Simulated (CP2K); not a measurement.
**BH3Se (SMILES B[SeH]): PM3**

What is the vertical electron affinity of BH3Se at PM3? 

The results are computed with CP2K 2026.2.

4 further runs of the same task are left out: 2 that didn't finish, 2 set aside as unsound or not needed.

### Step 1. The structure to begin with

BH3Se has 5 atoms, charge 0, and is taken as a singlet. As SMILES, `B[SeH]`. Geometry: relaxed at PBE0-D4/def2-TZVP.

Bond lengths: B1–Se2 1.899 Å, B1–H3 1.189 Å, B1–H4 1.191 Å, Se2–H5 1.470 Å. Angles: B1–Se2–H5 97.7°, Se2–B1–H3 121.0°, Se2–B1–H4 115.7°, H3–B1–H4 123.2°.

### Step 2. Energy and forces at PM3

Contents of calc.inp:

```
&GLOBAL
    PROJECT calc
    RUN_TYPE ENERGY_FORCE
    PRINT_LEVEL MEDIUM
&END GLOBAL

&FORCE_EVAL
    METHOD QS
    &DFT
        ! Quickstep
        &QS
            METHOD PM3
            EPS_DEFAULT 1.0E-10
            &SE
                &COULOMB
                    CUTOFF [angstrom] 50
                    RC_RANGE [angstrom] 0
                &END COULOMB
                &EXCHANGE
                    CUTOFF [angstrom] 50
                    RC_RANGE [angstrom] 0
                &END EXCHANGE
            &END SE
        &END QS
        ! isolated system
        &POISSON
            PERIODIC NONE
            POISSON_SOLVER ANALYTIC
        &END POISSON
        &SCF
            SCF_GUESS ATOMIC
            EPS_SCF 1.0E-07
            MAX_SCF 150
            ADDED_MOS 8
            &DIAGONALIZATION
                ALGORITHM STANDARD
            &END DIAGONALIZATION
            &MIXING
                METHOD DIRECT_P_MIXING
                ALPHA 0.4
            &END MIXING
        &END SCF
        &PRINT
            &MOMENTS
                PERIODIC F
                REFERENCE COM
                MAX_MOMENT 1
            &END MOMENTS
            &MO ON
                ENERGIES T
                OCCUPATION_NUMBERS T
                NDIGITS 6
                &EACH
                    QS_SCF 0
                &END EACH
                ADD_LAST NUMERIC
            &END MO
            &HIRSHFELD OFF
            &END HIRSHFELD
        &END PRINT
    &END DFT
    &SUBSYS
        &CELL
            ABC 18.3 19.6 16.3
            PERIODIC NONE
        &END CELL
        &COORD
            UNIT bohr
            B     -0.2169406    -1.2056453     0.0820141
            Se     1.9564335     1.6261093    -0.2774118
            H     -2.4434159    -0.9446741     0.2369717
            H      0.7967085    -3.2142352     0.1387059
            H      0.0015118     3.5995503    -0.2587035
        &END COORD
        &TOPOLOGY
            &CENTER_COORDINATES
            &END CENTER_COORDINATES
        &END TOPOLOGY
    &END SUBSYS
    &PRINT
        &FORCES ON
        &END FORCES
    &END PRINT
&END FORCE_EVAL
```

Run with:

```console
$ OMP_NUM_THREADS=1 cp2k.psmp -i calc.inp > calc.out 2>&1
```

The program printed, shortened:

```text
CP2K| version string:                                       CP2K version 2026.2
[...]
 GLOBAL| Method name                                                        CP2K
[...]
 GLOBAL| Run type                                                   ENERGY_FORCE
[...]
 *** WARNING in qs_environment.F:2210 :: More added MOs requested than     ***
 *** available. The full set of unoccupied MOs will be used. Use           ***
 *** 'ADDED_MOS -1' to always use all available MOs and to get rid of this ***
[...]
                             - Atoms:                                          5
[...]
                             - Spherical basis functions:                     11
[...]
 Number of electrons:                                                         12
[...]
     1 P_Mix/Diag. 0.40E+00    0.0     0.74922275        -9.0256664320 -9.03E+00
[...]
    24 DIIS/Diag.  0.79E-07    0.0     0.00000008       -10.9472726373 -5.33E-14
  *** SCF run converged in    24 steps ***
  Core-core repulsion energy [eV]:                            285.32274021486080
  Core Hamiltonian energy [eV]:                              -454.14022494073248
  Two-electron integral energy [eV]:                         -258.14590637817315
  Electronic energy [eV]:                                    -583.21317812981897
  Total energy [eV]:                                         -297.89043791495823
  Atomic reference energy [eV]:                               299.12185579291366
  Heat of formation [kcal/mol]:                                28.39717312555006
[...]
 SE_DIPOLE| Moment [Debye]          1.57946560       0.78385616      -0.17544850
 SE_DIPOLE| Derivative [a.u.]       0.00000000       0.00000000       0.00000000
 ENERGY| Total FORCE_EVAL ( QS ) energy [hartree]            -10.947272637263730
 FORCES| Atomic forces [hartree/bohr]
 FORCES|   Atom     x               y               z               |f|
 FORCES|      1 -7.82756515E-03 -7.71966612E-03  1.12350999E-03   1.10510767E-02
 FORCES|      2  4.08197606E-03  7.24139832E-03 -8.03398383E-04   8.35139671E-03
 FORCES|      3  5.38029256E-03 -3.45745284E-03 -1.82393543E-04   6.39803060E-03
 FORCES|      4 -3.37870944E-03  4.82146765E-03 -6.17881332E-05   5.88778783E-03
 FORCES|      5  1.74400596E-03 -8.85747005E-04 -7.59299315E-05   1.95751625E-03
 FORCES| Sum    -8.32667268E-17  4.16333634E-17  1.73472348E-18
 FORCES| Total atomic force                                       9.31111917E-17
[...]
```

It took 0.94 s on 1 thread of Intel Xeon Platinum 8488C (Sapphire Rapids), shared host; peak memory 0.19 GiB.

### Step 3. The doublet anion at the same level

Contents of run.inp:

```
&FORCE_EVAL
  METHOD Quickstep
  &DFT
    CHARGE -1
    MULTIPLICITY 2
    SPIN_POLARIZED T
    &QS
      METHOD PM3
      EPS_DEFAULT 1.0E-10
      &SE
        &COULOMB
          CUTOFF [angstrom] 50
          RC_RANGE [angstrom] 0
        &END COULOMB
        &EXCHANGE
          CUTOFF [angstrom] 50
          RC_RANGE [angstrom] 0
        &END EXCHANGE
      &END SE
    &END QS
    &POISSON
      PERIODIC NONE
      POISSON_SOLVER ANALYTIC
    &END POISSON
    &SCF
      SCF_GUESS ATOMIC
      EPS_SCF 1.0E-07
      MAX_SCF 40
      &OT
        MINIMIZER DIIS
        PRECONDITIONER FULL_ALL
      &END OT
      &OUTER_SCF
        EPS_SCF 1.0E-07
        MAX_SCF 8
      &END OUTER_SCF
    &END SCF
    &PRINT
      &MOMENTS
        PERIODIC F
        REFERENCE COM
        MAX_MOMENT 1
      &END MOMENTS
      &MO_CUBES
        NLUMO 3
        NHOMO -1
        WRITE_CUBE F
      &END MO_CUBES
      &HIRSHFELD OFF
      &END HIRSHFELD
    &END PRINT
  &END DFT
  &SUBSYS
    &CELL
      ABC 18.3 19.6 16.3
      PERIODIC NONE
    &END CELL
    &COORD
      UNIT bohr
      B     -0.2169406    -1.2056453     0.0820141
      Se     1.9564335     1.6261093    -0.2774118
      H     -2.4434159    -0.9446741     0.2369717
      H      0.7967085    -3.2142352     0.1387059
      H      0.0015118     3.5995503    -0.2587035
    &END COORD
    &TOPOLOGY
      &CENTER_COORDINATES
      &END CENTER_COORDINATES
    &END TOPOLOGY
  &END SUBSYS
  &PRINT
    &FORCES ON
    &END FORCES
  &END PRINT
&END FORCE_EVAL
&GLOBAL
  PROJECT run
  RUN_TYPE ENERGY_FORCE
  PRINT_LEVEL MEDIUM
&END GLOBAL
```

Run with:

```console
$ OMP_NUM_THREADS=1 cp2k.psmp run.inp > run.out
```

The program printed, shortened:

```text
CP2K| version string:                                       CP2K version 2026.2
[...]
 GLOBAL| Method name                                                        CP2K
[...]
 GLOBAL| Run type                                                   ENERGY_FORCE
[...]
                             - Atoms:                                          5
[...]
                             - Spherical basis functions:                     11
[...]
 Number of electrons:                                                          7
[...]
     1 OT DIIS     0.15E+00    0.0     0.17059374        -9.2977592281 -9.30E+00
[...]
    30 OT DIIS     0.15E+00    0.0     0.00000010       -10.9885637137 -2.92E-12
  *** SCF run converged in    30 steps ***
  Core-core repulsion energy [eV]:                            285.32274021486080
  Core Hamiltonian energy [eV]:                              -480.48234522168900
  Two-electron integral energy [eV]:                         -207.70884047815599
  Electronic energy [eV]:                                    -584.33676546076697
  Total energy [eV]:                                         -299.01402524590623
  Atomic reference energy [eV]:                               299.12185579291366
  Heat of formation [kcal/mol]:                                 2.48663168402054
[...]
 SE_DIPOLE| Moment [Debye]         -1.42859257      -2.17671732       0.25739299
 SE_DIPOLE| Derivative [a.u.]       0.00000000       0.00000000       0.00000000
 *** WARNING in qs_scf_post_se.F:140 :: Printing of MO cube files not ***
 *** implemented for Semi-Empirical method.                           ***
 ENERGY| Total FORCE_EVAL ( QS ) energy [hartree]            -10.988563713709897
 FORCES| Atomic forces [hartree/bohr]
 FORCES|   Atom     x               y               z               |f|
 FORCES|      1  2.97488088E-03 -9.85616451E-03  4.30009963E-04   1.03043100E-02
 FORCES|      2 -1.49026244E-02 -1.94727044E-03  1.28836300E-03   1.50844275E-02
 FORCES|      3  9.27505693E-04  4.16502613E-03 -3.51210506E-04   4.28147851E-03
 FORCES|      4  2.89579429E-03  3.77936203E-03 -4.78133360E-04   4.78516598E-03
 FORCES|      5  8.10444350E-03  3.85904679E-03 -8.89029092E-04   9.02023388E-03
 FORCES| Sum     2.91433544E-16 -6.93889390E-17  2.77555756E-17
 FORCES| Total atomic force                                       3.00863270E-16
[...]
```

Wall time 1.9 s (1 thread of Intel Xeon Platinum 8488C (Sapphire Rapids), shared host); peak memory 0.19 GiB.

### Step 4. Summary of results

Level: PM3.

| quantity | value |
| --- | --- |
| singlet BH3Se: total energy | -10.94727 Eh |
| singlet BH3Se: dipole moment | 1.77 D |
| singlet BH3Se: HOMO energy | -9.87 eV |
| singlet BH3Se: LUMO energy | -0.73 eV |
| singlet BH3Se: HOMO–LUMO gap | 9.14 eV |
| singlet BH3Se: heat of formation at this unrelaxed shape | 28.4 kcal/mol |
| singlet BH3Se: largest force on an atom | 0.568 eV/Å |
| doublet anion: total energy | -10.98856 Eh |
| doublet anion: heat of formation at this unrelaxed shape | 2.5 kcal/mol |
| doublet anion: largest force on an atom | 0.776 eV/Å |
| vertical electron affinity (to the doublet anion) | 1.124 eV |

**Reading.** At fixed nuclei the extra electron is bound by 1.12 eV (108 kJ/mol). The largest force (singlet BH3Se) is 0.57 eV/Å: the shape isn't a stationary point for this species at this level. A minimal valence basis can't be trusted even for the sign of an electron affinity.
